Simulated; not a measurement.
# C5H9NSi: molecular dynamics

The plan is to follow the molecule's vibrations and see whether its bonds hold. The start is relaxed first. Runs: 210 steps of 0.5 fs at constant energy, with velocities drawn for 1000 K; 279 steps of 1 fs under a Nosé-Hoover thermostat at 300 K. SMILES of the start: C#CC(=C[SiH3])NC.

All numbers below are computed with an electronic-structure code (RKS PBE0-D4/STO-3G).

### Step 1. The system as given

Bond lengths (14 of 15 bonds, heavy atoms first): C1–C2 1.218 Å, C2–C3 1.418 Å, C3–C4 1.424 Å, C4–Si5 1.801 Å, C3–N6 1.376 Å, N6–C7 1.431 Å, C1–H8 1.025 Å, C4–H9 1.098 Å, Si5–H10 1.490 Å, Si5–H11 1.459 Å, Si5–H12 1.483 Å, N6–H13 1.013 Å, C7–H14 1.085 Å, C7–H15 1.096 Å. Angles (14 of 23 angles, heavy atoms first): C1–C2–C3 178.1°, C2–C3–C4 121.8°, C2–C3–N6 116.8°, C4–C3–N6 121.2°, C3–C4–Si5 127.3°, C3–N6–C7 125.0°, C2–C1–H8 174.5°, C3–C4–H9 114.8°, Si5–C4–H9 117.6°, C4–Si5–H10 105.8°, C4–Si5–H11 111.8°, C4–Si5–H12 109.9°, C3–N6–H13 115.9°, C7–N6–H13 113.0°.

Coordinates:

```xyz
16

C    -0.6349   -2.1330   -0.9855
C    -0.3535   -1.0813   -0.4393
C     0.0138    0.1228    0.2123
C     1.1286    0.8980   -0.2178
Si    2.1306    0.6449   -1.6923
N    -0.6756    0.4427    1.3599
C    -1.9203   -0.1397    1.7594
H    -0.9386   -2.9673   -1.4977
H     1.3222    1.7983    0.3799
H     3.0999    1.7761   -1.7241
H     1.3202    0.6553   -2.9054
H     2.9159   -0.6065   -1.5602
H    -0.5555    1.3903    1.6987
H    -1.9010   -1.2140    1.9074
H    -2.2603    0.2739    2.7159
H    -2.7143    0.1167    1.0329
```

### Step 2. Relaxing the start

input.yaml

```yaml
crystal:
  periodic: [false, false, false]
  atoms:
    - { symbol: C, position_ang: [-0.6349, -2.133, -0.9855] }
    - { symbol: C, position_ang: [-0.3535, -1.0813, -0.4393] }
    - { symbol: C, position_ang: [0.0138, 0.1228, 0.2123] }
    - { symbol: C, position_ang: [1.1286, 0.898, -0.2178] }
    - { symbol: Si, position_ang: [2.1306, 0.6449, -1.6923] }
    - { symbol: "N", position_ang: [-0.6756, 0.4427, 1.3599] }
    - { symbol: C, position_ang: [-1.9203, -0.1397, 1.7594] }
    - { symbol: H, position_ang: [-0.9386, -2.9673, -1.4977] }
    - { symbol: H, position_ang: [1.3222, 1.7983, 0.3799] }
    - { symbol: H, position_ang: [3.0999, 1.7761, -1.7241] }
    - { symbol: H, position_ang: [1.3202, 0.6553, -2.9054] }
    - { symbol: H, position_ang: [2.9159, -0.6065, -1.5602] }
    - { symbol: H, position_ang: [-0.5555, 1.3903, 1.6987] }
    - { symbol: H, position_ang: [-1.901, -1.214, 1.9074] }
    - { symbol: H, position_ang: [-2.2603, 0.2739, 2.7159] }
    - { symbol: H, position_ang: [-2.7143, 0.1167, 1.0329] }
basis:
  gaussian: { orbitals: STO-3G }
hamiltonian:
  xc: pbe0
  dispersion: d4
relax:
  f_tol: 0.02
  max_steps: 40
scf:
  lower_state_search: "off"
```

Command:

```sh
dft run input.yaml --threads 1 --pin off --max-ram 2048MiB --backend cpu --events-out ev --progress --plain --runs-dir out
```

The program printed (excerpt; [...] marks lines left out):

```text
Warning: RAYON_NUM_THREADS=1 ignored (pool sized by the plan → 1); use --threads N
[...]
Functional definition: PBE0
[...]
709 factors; integrals over basis functions are off by at most 1.6e-5 eV
[...]
mean field -14509.83500095 eV, -533.2266011655 hartree, gradient 5.3e-6 eV, S^2 0.000000; 0 other end points of the search recorded, 0 dependent functions left out
[...]
reference -14509.83502419 eV, -533.2266020197 hartree; 30, 30 occupied and 18, 18 virtual orbitals, 709 factors
relax step   1: F+E_penalty+E_count = -14510.16849468 eV  Δ(F+E_penalty+E_count) = +0.000e0 eV  max|allowed force component| = 4.178e0 eV/Å  Δτ_max = 0.0000 Å  (14 SCF iters, accepted)
[...]
relax step   3: F+E_penalty+E_count = -14510.69091718 eV  Δ(F+E_penalty+E_count) = -5.190e-2 eV  max|allowed force component| = 3.088e-1 eV/Å  Δτ_max = 0.0938 Å  (20 SCF iters, accepted)
[...]
relax step   5: F+E_penalty+E_count = -14510.75241479 eV  Δ(F+E_penalty+E_count) = -3.389e-2 eV  max|allowed force component| = 4.891e-1 eV/Å  Δτ_max = 0.1465 Å  (18 SCF iters, accepted)
[...]
relax step   7: F+E_penalty+E_count = -14510.76676283 eV  Δ(F+E_penalty+E_count) = -4.836e-3 eV  max|allowed force component| = 1.261e-1 eV/Å  Δτ_max = 0.0474 Å  (21 SCF iters, accepted)
[...]
relax step   9: F+E_penalty+E_count = -14510.77103261 eV  Δ(F+E_penalty+E_count) = -1.116e-3 eV  max|allowed force component| = 2.805e-2 eV/Å  Δτ_max = 0.0585 Å  (20 SCF iters, accepted)
[...]
Atom 1 at    -0.211015    -1.141173    -0.339806 Å, force    -0.005898     0.006038    -0.009123 eV/Å
Atom 2 at     0.116932     0.110134     0.332706 Å, force     0.002039     0.004955     0.000885 eV/Å
Atom 3 at     1.046965     0.957410    -0.167505 Å, force     0.005211    -0.008735     0.013947 eV/Å
Atom 4 at     2.027558     0.627956    -1.698831 Å, force    -0.002260     0.004509     0.000689 eV/Å
Atom 5 at    -0.534492     0.313469     1.610259 Å, force     0.004649    -0.014656    -0.005692 eV/Å
Atom 6 at    -1.981090    -0.045696     1.666914 Å, force     0.000474     0.002097     0.004420 eV/Å
Atom 7 at    -0.687734    -3.071000    -1.459526 Å, force    -0.000655     0.003459     0.003603 eV/Å
Atom 8 at     1.225058     1.878297     0.396539 Å, force    -0.004694     0.001597    -0.005805 eV/Å
Atom 9 at     2.972287     1.701589    -1.890260 Å, force    -0.000718     0.000113    -0.001737 eV/Å
Atom 10 at     1.162808     0.560774    -2.854425 Å, force     0.002981    -0.002910    -0.000977 eV/Å
Atom 11 at     2.749490    -0.618812    -1.595855 Å, force     0.000206    -0.000244    -0.000087 eV/Å
Atom 12 at    -0.407502     1.315233     1.891126 Å, force     0.001196     0.010493     0.001194 eV/Å
Atom 13 at    -2.091696    -1.102349     1.383116 Å, force     0.001157    -0.000906    -0.001207 eV/Å
Atom 14 at    -2.330581     0.083745     2.702599 Å, force    -0.000928    -0.002290     0.001588 eV/Å
Atom 15 at    -2.615994     0.565699     0.998572 Å, force    -0.004847     0.002316    -0.002231 eV/Å
Dipole moment:    -0.236737     0.159585     0.010250 e Å
Checks for a lower state left out: stability, starts, cluster_reference, orbital_swaps, neighbouring_geometries, increment
```

Run time: 36 s. Hardware: 1 thread of Arm Neoverse V2, shared host; peak memory 0.12 GiB.

Step by step:

| step | energy from step 1 (eV) | largest force component (eV/Å) |
| --- | --- | --- |
| 1 | 0.0000 | 4.1781 |
| 2 | -0.4705 | 1.1495 |
| 3 | -0.5224 | 0.3088 |
| 4 | -0.5500 | 0.2257 |
| 5 | -0.5839 | 0.4891 |
| 6 | -0.5934 | 0.2100 |
| 7 | -0.5983 | 0.1261 |
| 8 | -0.6014 | 0.1081 |
| 9 | -0.6025 | 0.0280 |
| 10 | -0.6028 | 0.0423 |
| 11 | -0.6029 | 0.0147 |

Step 1 is the start.

After: Bond lengths (14 of 15 bonds, heavy atoms first): C1–C2 1.203 Å, C2–C3 1.458 Å, C3–C4 1.354 Å, C4–Si5 1.848 Å, C3–N6 1.448 Å, N6–C7 1.492 Å, C1–H8 1.078 Å, C4–H9 1.094 Å, Si5–H10 1.443 Å, Si5–H11 1.445 Å, Si5–H12 1.444 Å, N6–H13 1.048 Å, C7–H14 1.100 Å, C7–H15 1.101 Å. Angles (14 of 23 angles, heavy atoms first): C1–C2–C3 177.9°, C2–C3–C4 121.4°, C2–C3–N6 115.2°, C4–C3–N6 123.2°, C3–C4–Si5 124.0°, C3–N6–C7 115.8°, C2–C1–H8 179.8°, C3–C4–H9 116.6°, Si5–C4–H9 119.4°, C4–Si5–H10 108.9°, C4–Si5–H11 110.7°, C4–Si5–H12 111.1°, C3–N6–H13 108.4°, C7–N6–H13 109.7°.

### Step 3. Run 1

210 steps of 0.5 fs at constant energy, with velocities drawn for 1000 K, from the relaxed start.

input.yaml

```yaml
crystal:
  periodic: [false, false, false]
  atoms:
    - { symbol: C, position_ang: [-0.463795, -2.158076, -0.931523] }
    - { symbol: C, position_ang: [-0.211015, -1.141173, -0.339806] }
    - { symbol: C, position_ang: [0.116932, 0.110134, 0.332706] }
    - { symbol: C, position_ang: [1.046965, 0.95741, -0.167505] }
    - { symbol: Si, position_ang: [2.027558, 0.627956, -1.698831] }
    - { symbol: "N", position_ang: [-0.534492, 0.313469, 1.610259] }
    - { symbol: C, position_ang: [-1.98109, -0.045696, 1.666914] }
    - { symbol: H, position_ang: [-0.687734, -3.071, -1.459526] }
    - { symbol: H, position_ang: [1.225058, 1.878297, 0.396539] }
    - { symbol: H, position_ang: [2.972287, 1.701589, -1.89026] }
    - { symbol: H, position_ang: [1.162808, 0.560774, -2.854425] }
    - { symbol: H, position_ang: [2.74949, -0.618812, -1.595855] }
    - { symbol: H, position_ang: [-0.407502, 1.315233, 1.891126] }
    - { symbol: H, position_ang: [-2.091696, -1.102349, 1.383116] }
    - { symbol: H, position_ang: [-2.330581, 0.083745, 2.702599] }
    - { symbol: H, position_ang: [-2.615994, 0.565699, 0.998572] }
basis:
  gaussian: { orbitals: STO-3G }
hamiltonian:
  xc: pbe0
  dispersion: d4
md:
  timestep: 0.5
  n_steps: 210
  ensemble: nve
  temperature: 1000.0
  initial_velocities: maxwell_boltzmann
  seed: 100069
scf:
  lower_state_search: "off"
```

Command:

```sh
dft run input.yaml --threads 1 --pin off --max-ram 2048MiB --backend cpu --events-out ev --progress --plain --runs-dir out
```

The program printed (excerpt; [...] marks lines left out):

```text
Warning: RAYON_NUM_THREADS=1 ignored (pool sized by the plan → 1); use --threads N
[...]
Functional definition: PBE0
[...]
710 factors; integrals over basis functions are off by at most 1.3e-5 eV
[...]
mean field -14510.43398855 eV, -533.2486135539 hartree, gradient 6.1e-6 eV, S^2 0.000000; 0 other end points of the search recorded, 0 dependent functions left out
[...]
reference -14510.43401117 eV, -533.2486143852 hartree; 30, 30 occupied and 18, 18 virtual orbitals, 710 factors
md step     0: t =     0.00 fs  T =  1000.0 K  F+E_penalty+E_count = -14510.77141738 eV  E_kin = 1.809640 eV  conserved = -14508.96177740 eV  (14 SCF iters)
[...]
md step    15: t =     7.50 fs  T =   324.7 K  F+E_penalty+E_count = -14509.53906282 eV  E_kin = 0.587590 eV  conserved = -14508.95147313 eV  (22 SCF iters, 3 dispersion substeps)
[...]
md step    30: t =    15.00 fs  T =   584.9 K  F+E_penalty+E_count = -14510.01281261 eV  E_kin = 1.058513 eV  conserved = -14508.95429956 eV  (21 SCF iters, 3 dispersion substeps)
[...]
md step    45: t =    22.50 fs  T =   519.5 K  F+E_penalty+E_count = -14509.89618736 eV  E_kin = 0.940038 eV  conserved = -14508.95614892 eV  (21 SCF iters, 3 dispersion substeps)
[...]
md step    59: t =    29.50 fs  T =   490.5 K  F+E_penalty+E_count = -14509.84255516 eV  E_kin = 0.887708 eV  conserved = -14508.95484756 eV  (22 SCF iters, 3 dispersion substeps)
md step    60: t =    30.00 fs  T =   476.8 K  F+E_penalty+E_count = -14509.81891089 eV  E_kin = 0.862901 eV  conserved = -14508.95600947 eV  (22 SCF iters, 3 dispersion substeps)
```

### Step 4. The output, continued: dynamics from the start

The log, continued (excerpt; [...] marks lines left out):

```text
md step    61: t =    30.50 fs  T =   453.2 K  F+E_penalty+E_count = -14509.77655524 eV  E_kin = 0.820212 eV  conserved = -14508.95634313 eV  (22 SCF iters, 3 dispersion substeps)
[...]
md step    82: t =    41.00 fs  T =   605.2 K  F+E_penalty+E_count = -14510.05026128 eV  E_kin = 1.095178 eV  conserved = -14508.95508377 eV  (22 SCF iters, 3 dispersion substeps)
[...]
md step   103: t =    51.50 fs  T =   371.1 K  F+E_penalty+E_count = -14509.62302258 eV  E_kin = 0.671519 eV  conserved = -14508.95150371 eV  (19 SCF iters, 3 dispersion substeps)
[...]
md step   124: t =    62.00 fs  T =   456.4 K  F+E_penalty+E_count = -14509.78075644 eV  E_kin = 0.826003 eV  conserved = -14508.95475383 eV  (22 SCF iters, 3 dispersion substeps)
[...]
md step   144: t =    72.00 fs  T =   487.9 K  F+E_penalty+E_count = -14509.83803702 eV  E_kin = 0.882845 eV  conserved = -14508.95519210 eV  (22 SCF iters, 3 dispersion substeps)
md step   145: t =    72.50 fs  T =   478.6 K  F+E_penalty+E_count = -14509.82080490 eV  E_kin = 0.866163 eV  conserved = -14508.95464220 eV  (21 SCF iters, 3 dispersion substeps)
```

### Step 5. More of the same log: dynamics from the start

Output, continued (excerpt; [...] marks lines left out):

```text
md step   146: t =    73.00 fs  T =   469.0 K  F+E_penalty+E_count = -14509.80251300 eV  E_kin = 0.848664 eV  conserved = -14508.95384907 eV  (22 SCF iters, 3 dispersion substeps)
[...]
md step   162: t =    81.00 fs  T =   474.5 K  F+E_penalty+E_count = -14509.81668766 eV  E_kin = 0.858751 eV  conserved = -14508.95793619 eV  (22 SCF iters, 3 dispersion substeps)
[...]
md step   178: t =    89.00 fs  T =   561.3 K  F+E_penalty+E_count = -14509.96933869 eV  E_kin = 1.015692 eV  conserved = -14508.95364713 eV  (20 SCF iters, 3 dispersion substeps)
[...]
md step   194: t =    97.00 fs  T =   319.2 K  F+E_penalty+E_count = -14509.52920702 eV  E_kin = 0.577638 eV  conserved = -14508.95156864 eV  (21 SCF iters, 3 dispersion substeps)
[...]
Atom 8 at     1.586370     1.480234     0.745202 Å, force    -0.741912     0.376533    -1.428476 eV/Å
Atom 9 at     2.924427     1.711255    -1.886496 Å, force     0.108556     0.134231    -0.438388 eV/Å
Atom 10 at     1.156092     0.343055    -2.798112 Å, force    -0.404856     0.174648    -0.552592 eV/Å
Atom 11 at     2.755165    -0.587749    -1.403266 Å, force     0.092722     0.220146    -0.350311 eV/Å
Atom 12 at    -0.435375     1.273010     1.940052 Å, force     0.473532     0.393076    -0.115070 eV/Å
Atom 13 at    -2.074409    -1.138706     1.764263 Å, force    -0.069914    -0.208217    -0.135801 eV/Å
Atom 14 at    -2.473776     0.456484     2.449574 Å, force     0.369711    -0.105781    -0.048886 eV/Å
Atom 15 at    -2.431884     0.262516     0.666111 Å, force     0.116582    -0.425994     0.706866 eV/Å
Dipole moment:    -0.220860     0.155072    -0.066337 e Å
Checks for a lower state left out: stability, starts, cluster_reference, orbital_swaps, neighbouring_geometries, increment
```

Run time: 11 min. Hardware: 1 thread of Arm Neoverse V2, shared host; peak memory 0.11 GiB.

### Step 6. Frames and traces

One step in 9; energies are changes from step 0:

| time (fs) | T (K) | potential energy change (meV/atom) | total energy change (meV/atom) |
| --- | --- | --- | --- |
| 0.0 | 1000 | 0.0 | 0.00 |
| 4.5 | 590 | 46.6 | 0.28 |
| 9.0 | 413 | 66.6 | 0.30 |
| 13.5 | 617 | 43.5 | 0.21 |
| 18.0 | 590 | 46.7 | 0.36 |
| 22.5 | 519 | 54.7 | 0.35 |
| 27.0 | 537 | 52.7 | 0.35 |
| 31.5 | 372 | 71.5 | 0.47 |
| 36.0 | 488 | 58.2 | 0.31 |
| 40.5 | 611 | 44.4 | 0.34 |
| 45.0 | 524 | 54.2 | 0.38 |
| 49.5 | 553 | 50.7 | 0.20 |
| 54.0 | 498 | 57.1 | 0.26 |
| 58.5 | 396 | 68.8 | 0.42 |
| 63.0 | 535 | 52.9 | 0.31 |
| 67.5 | 551 | 51.1 | 0.33 |
| 72.0 | 488 | 58.3 | 0.41 |
| 76.5 | 567 | 49.3 | 0.29 |
| 81.0 | 475 | 59.7 | 0.24 |
| 85.5 | 533 | 53.2 | 0.31 |
| 90.0 | 657 | 39.0 | 0.27 |
| 94.5 | 549 | 51.3 | 0.23 |
| 99.0 | 406 | 67.5 | 0.36 |
| 103.5 | 534 | 53.0 | 0.31 |
| 105.0 | 587 | 47.0 | 0.32 |

time (fs), T (K) and a bar:
```
      0.0       1000 ##############################
      4.5        590 ############
      9.0        413 ####
     13.5        617 #############
     18.5        598 ############
     23.0        532 #########
     27.5        544 ##########
     32.0        331 
     36.5        507 ########
     41.0        605 ############
     45.5        491 #######
     50.0        526 #########
     55.0        510 ########
     59.5        344 #
     64.0        540 #########
     68.5        517 ########
     73.0        469 ######
     77.5        486 #######
     82.0        423 ####
     86.5        491 #######
     91.5        608 ############
     96.0        385 ##
    100.5        391 ###
    105.0        587 ###########
```

### Step 7. Snapshots as a file

Extended XYZ, with forces in eV/Å:

```xyz
16
time_fs=17.5 T=568 dE=0.7883
C    -0.476   -2.163   -0.994    0.180    2.363    1.206
C    -0.248   -1.194   -0.244   -0.341   -2.886   -2.876
C     0.133    0.061    0.416    1.650    0.969   -0.940
C     1.074    0.924   -0.125   -0.601    0.198    0.651
Si    1.996    0.657   -1.724    0.811   -2.048    1.060
N    -0.515    0.381    1.679    0.004    0.411    0.409
C    -1.938   -0.042    1.577   -1.409   -2.123   -0.603
H    -0.769   -2.934   -1.769    0.584    1.202    1.614
H     1.318    1.883    0.447   -0.641   -1.472   -0.701
H     2.985    1.663   -1.919    0.017    0.654   -0.220
H     1.206    0.366   -2.872   -0.609    0.508   -0.427
H     2.764   -0.594   -1.612   -0.250    0.564    0.143
H    -0.498    1.432    1.711    0.074    0.049    0.339
H    -1.887   -1.199    1.513   -0.514    2.013    0.364
H    -2.639    0.277    2.419    1.361   -0.243   -0.898
H    -2.340    0.299    0.583   -0.316   -0.158    0.879
16
time_fs=35.0 T=401 dE=1.0915
C    -0.498   -2.033   -0.991   -0.338   -3.327   -1.013
C    -0.179   -1.165   -0.225    0.032   -0.441    0.033
C     0.209    0.021    0.469    0.856    1.534   -1.300
C     1.082    0.863   -0.156   -0.292    0.850    2.922
Si    1.989    0.618   -1.710   -0.564    2.071   -1.791
N    -0.523    0.380    1.655   -1.277   -1.241   -0.515
C    -1.970   -0.071    1.502    0.309   -0.604    3.296
H    -0.674   -3.050   -1.480    0.206    2.362    0.752
H     1.133    1.855    0.393    0.417   -1.095   -0.959
H     2.550    1.972   -1.945    0.452   -1.176    0.269
H     0.849    0.778   -2.658    1.006   -1.117    0.120
H     2.966   -0.488   -1.913   -0.919    0.696    0.224
H    -0.539    1.422    1.761    0.252    0.210   -0.172
H    -2.087   -1.157    1.837    0.334    1.425   -0.572
H    -2.447    0.567    2.273   -0.584   -0.468   -0.356
H    -2.483    0.056    0.555    0.109    0.321   -0.938
16
time_fs=52.5 T=363 dE=1.1624
C    -0.493   -2.067   -0.935   -3.154   -6.325   -5.779
C    -0.096   -1.206   -0.269    1.634    6.100    4.003
C     0.202    0.062    0.421    1.891    1.343   -0.322
C     1.237    0.900   -0.051   -3.201   -1.348    0.488
Si    1.938    0.656   -1.754    0.940   -0.843    2.093
N    -0.586    0.337    1.613    0.040   -1.084   -0.208
C    -2.040   -0.054    1.574    1.881   -0.299    0.217
H    -0.928   -2.774   -1.711    1.045    1.120    1.825
H     1.370    1.823    0.528    0.110    0.017   -0.276
H     2.878    1.650   -2.029    0.465    1.325   -0.517
H     1.198    0.233   -2.856   -1.545    0.390   -0.992
H     2.738   -0.482   -1.628    1.009   -1.178    0.211
H    -0.457    1.296    1.981    0.161    0.452   -0.186
H    -2.186   -1.070    1.925    0.043   -0.640    0.503
H    -2.642    0.617    2.152   -0.459    0.812    0.803
H    -2.376   -0.042    0.570   -0.860    0.160   -1.865
16
time_fs=70.0 T=478 dE=0.9529
C    -0.486   -2.099   -0.928   -1.140   -3.805   -1.838
C    -0.134   -1.114   -0.348    0.184    0.920    0.568
C     0.198    0.080    0.412    2.552    1.890   -2.655
C     1.193    0.983   -0.053   -1.479   -3.561    0.154
Si    1.977    0.616   -1.722   -0.940    0.530    0.100
N    -0.573    0.258    1.580   -0.309    1.217    1.451
C    -2.032   -0.040    1.595   -0.261   -0.293   -1.887
H    -0.807   -3.098   -1.431    0.894    2.775    1.259
H     1.515    1.819    0.534   -0.183    0.810    0.735
H     2.676    1.815   -2.252   -0.142   -0.949    0.521
H     0.689    0.579   -2.451    1.188   -0.572   -0.366
H     2.822   -0.627   -1.748   -0.813    1.122   -0.155
H    -0.500    1.267    1.797    0.376    0.524    0.552
H    -2.167   -1.021    2.021   -0.376   -0.970    0.444
H    -2.554    0.696    2.208   -0.023    0.247    0.288
H    -2.505   -0.050    0.569    0.473    0.113    0.831
16
time_fs=87.5 T=464 dE=0.9808
C    -0.457   -2.145   -0.898    0.252   -0.750   -0.102
C    -0.221   -1.027   -0.442   -1.056   -3.986   -0.588
C     0.118    0.126    0.335    2.903    2.160   -0.344
C     1.185    0.910   -0.073   -2.711   -0.627    0.615
Si    1.950    0.609   -1.669    0.964    0.160   -1.710
N    -0.485    0.303    1.607   -3.008   -2.014   -0.309
C    -1.982   -0.068    1.579   -0.750    1.729   -0.592
H    -0.591   -3.256   -1.274    0.289    3.451    0.897
H     1.256    1.865    0.439    0.672    0.128    0.327
H     2.768    1.750   -1.947    0.193    0.298   -0.154
H     1.084    0.424   -2.823   -0.256    0.184    0.457
H     2.826   -0.520   -1.747    0.180   -0.384    0.382
H    -0.339    1.219    2.065    0.248    0.665   -0.307
H    -2.161   -1.091    1.960    0.232    0.048   -0.262
H    -2.500    0.647    2.278    0.353   -0.666   -0.480
H    -2.510    0.065    0.532    1.494   -0.396    2.170
16
time_fs=105.0 T=587 dE=0.7519
C    -0.410   -2.165   -0.879   -1.261   -2.999   -2.645
C    -0.324   -1.074   -0.395    0.379    1.180    0.415
C     0.072    0.131    0.297    1.766    1.798    0.037
C     1.095    0.978   -0.139   -1.048   -1.808    2.010
Si    2.006    0.625   -1.698    0.783   -0.524    1.266
N    -0.503    0.284    1.623    0.037   -0.329    0.072
C    -1.942   -0.059    1.627   -1.349    0.342   -0.492
H    -0.681   -3.063   -1.536    0.748    1.781    1.698
H     1.586    1.480    0.745   -0.742    0.377   -1.429
H     2.924    1.711   -1.887    0.109    0.134   -0.438
H     1.156    0.343   -2.798   -0.405    0.175   -0.553
H     2.755   -0.588   -1.403    0.093    0.220   -0.350
H    -0.435    1.273    1.940    0.473    0.393   -0.115
H    -2.074   -1.139    1.764   -0.070   -0.208   -0.136
H    -2.474    0.457    2.450    0.370   -0.106   -0.049
H    -2.432    0.263    0.666    0.117   -0.426    0.707
```

On run 1: The temperature starts at 1000 K and averages 474 K in the second half, where it ranges from 319 to 672 K. About half is expected from a start at a minimum: kinetic energy passes into potential energy until both shares match. The total energy strays from its start by at most 0.73 meV/atom, 1.3 % of the mean kinetic energy, so a step of 0.5 fs is short enough over this time. The bonding pattern survives the run.

(Continued in part 2 of 2.)
